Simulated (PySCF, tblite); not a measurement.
**C4H12AlNSi2: geometry, infrared bands and NMR shifts**

Aim: predict the infrared bands and NMR shifts of C4H12AlNSi2 (`C=C[Si@@H]1[C@@H](C)[SiH2][N]1[AlH2]`).

Computed with tblite 0.8.0 and PySCF 2.14.0, with density-fitted response routines of our own, on a single molecule in the gas phase. Atoms are numbered from 0 throughout.

**1. Starting geometry**

20 atoms, charge 0, multiplicity 1; geometry from: force field or distance geometry start.

Bonds of the start (Å): C0–C1 1.34, C1–Si2 1.86, Si2–C3 1.85, C3–C4 1.52, C3–Si5 1.87, Si5–N6 1.80, N6–Al7 1.92, N6–Si2 1.79, C0–H8 1.09, C0–H9 1.10, C1–H10 1.07, Si2–H11 1.47, C3–H12 1.12, C4–H13 1.11, C4–H14 1.12, C4–H15 1.11, Si5–H16 1.47, Si5–H17 1.48, Al7–H18 1.59, Al7–H19 1.59.

**2. Optimising the geometry with GFN2-xTB**

The job: settings as JSON, then the geometry in Å.

```
{"job": {"kind": "relax", "xc": "GFN2-xTB", "basis": "xTB"}, "charge": 0, "multiplicity": 1}
C     -2.711100     1.064300     0.904900
C     -2.008800     1.429700    -0.170500
Si    -0.304400     0.735900    -0.455500
C     -0.286000    -1.112100    -0.356200
C      0.472800    -1.773300    -1.490300
Si     0.733400    -0.959700     1.199100
N      0.690500     0.836100     1.027800
Al     2.444500     1.452000     0.549500
H     -2.325400     0.356600     1.632800
H     -3.713500     1.483700     1.063600
H     -2.415900     2.133500    -0.873500
H      0.333500     1.264300    -1.667900
H     -1.290600    -1.563400    -0.155100
H      0.621000    -2.852200    -1.285700
H      1.466700    -1.292600    -1.647200
H     -0.117400    -1.671500    -2.421600
H     -0.010300    -1.387600     2.393300
H      2.083500    -1.543000     1.055000
H      3.215700     0.755400    -0.657800
H      3.116700     2.654600     1.352300
```

Run with:

```sh
OMP_NUM_THREADS=1 python probes_run.py task.json out
```

This one command runs all jobs of the session in turn.

**Question.** This job is followed by: GFN2-xTB harmonic vibrations, gas phase; GIAO PBE0/pcSseg-1 NMR shielding, non-relativistic, gas phase. Predict these results of the whole session: strongest single infrared mode (GFN2-xTB); zero-point energy (GFN2-xTB); 13C shifts against TMS (PBE0/pcSseg-1); 1H shifts against TMS (PBE0/pcSseg-1, means over atoms taken as alike); 29Si shifts against TMS (PBE0/pcSseg-1); 15N shifts against NH3 (PBE0/pcSseg-1); 27Al shifts against AlH4- (PBE0/pcSseg-1); surface potential, least and greatest.

As calculated:

| quantity | value |
| --- | --- |
| strongest single infrared mode (GFN2-xTB) | 2232 cm⁻¹, 515 km/mol |
| zero-point energy (GFN2-xTB) | 86.8 kcal/mol |
| 13C shifts against TMS (PBE0/pcSseg-1) | 149.3, 139.2, 25.2, 14.3 ppm |
| 1H shifts against TMS (PBE0/pcSseg-1, means over atoms taken as alike) | 6.90, 6.65, 5.67, 5.58, 5.44, 5.10, 4.83, 2.04, 1.48 ppm |
| 29Si shifts against TMS (PBE0/pcSseg-1) | 10.2, -16.3 ppm |
| 15N shifts against NH3 (PBE0/pcSseg-1) | 61.5 ppm |
| 27Al shifts against AlH4- (PBE0/pcSseg-1) | 135.0 ppm |
| surface potential, least and greatest | -0.73 V and 1.67 V |

In words: Relaxing lowered the energy by 0.889 eV in 262 steps; the close pair that moved most is N6–Al7, from 1.920 to 1.798 Å. All 54 modes are real, so the xTB geometry is a minimum. The strongest single mode, at 2232 cm⁻¹, moves mainly H17. Unscaled tight-binding wavenumbers are off by several per cent, some by more. Its intensities can rank the bands wrongly. C1 (alkene CH) lies farthest downfield among carbon, at 149.3 ppm; an sp2 carbon of a C=C bond. H10 (hydrogen on an alkene CH) lies farthest downfield among hydrogen, at 6.90 ppm; attached to an sp2 carbon and in the plane of the double bond. At PBE0/pcSseg-1: Shielding is most anisotropic at C1 (span 261 ppm, paramagnetic term -228 ppm). By nearest atom (PBE0/pcSseg-1), the HOMO sits on N6 55 %; H11, H18 about 7 % each and the LUMO on C0, C1 about 19 % each; H8 10 %.

Wall time with 20 atoms in the input: PBE0/pcSseg-1 NMR shielding in PySCF, 1.7 min, on one thread of Arm Neoverse N1. The hosts were shared with other jobs.
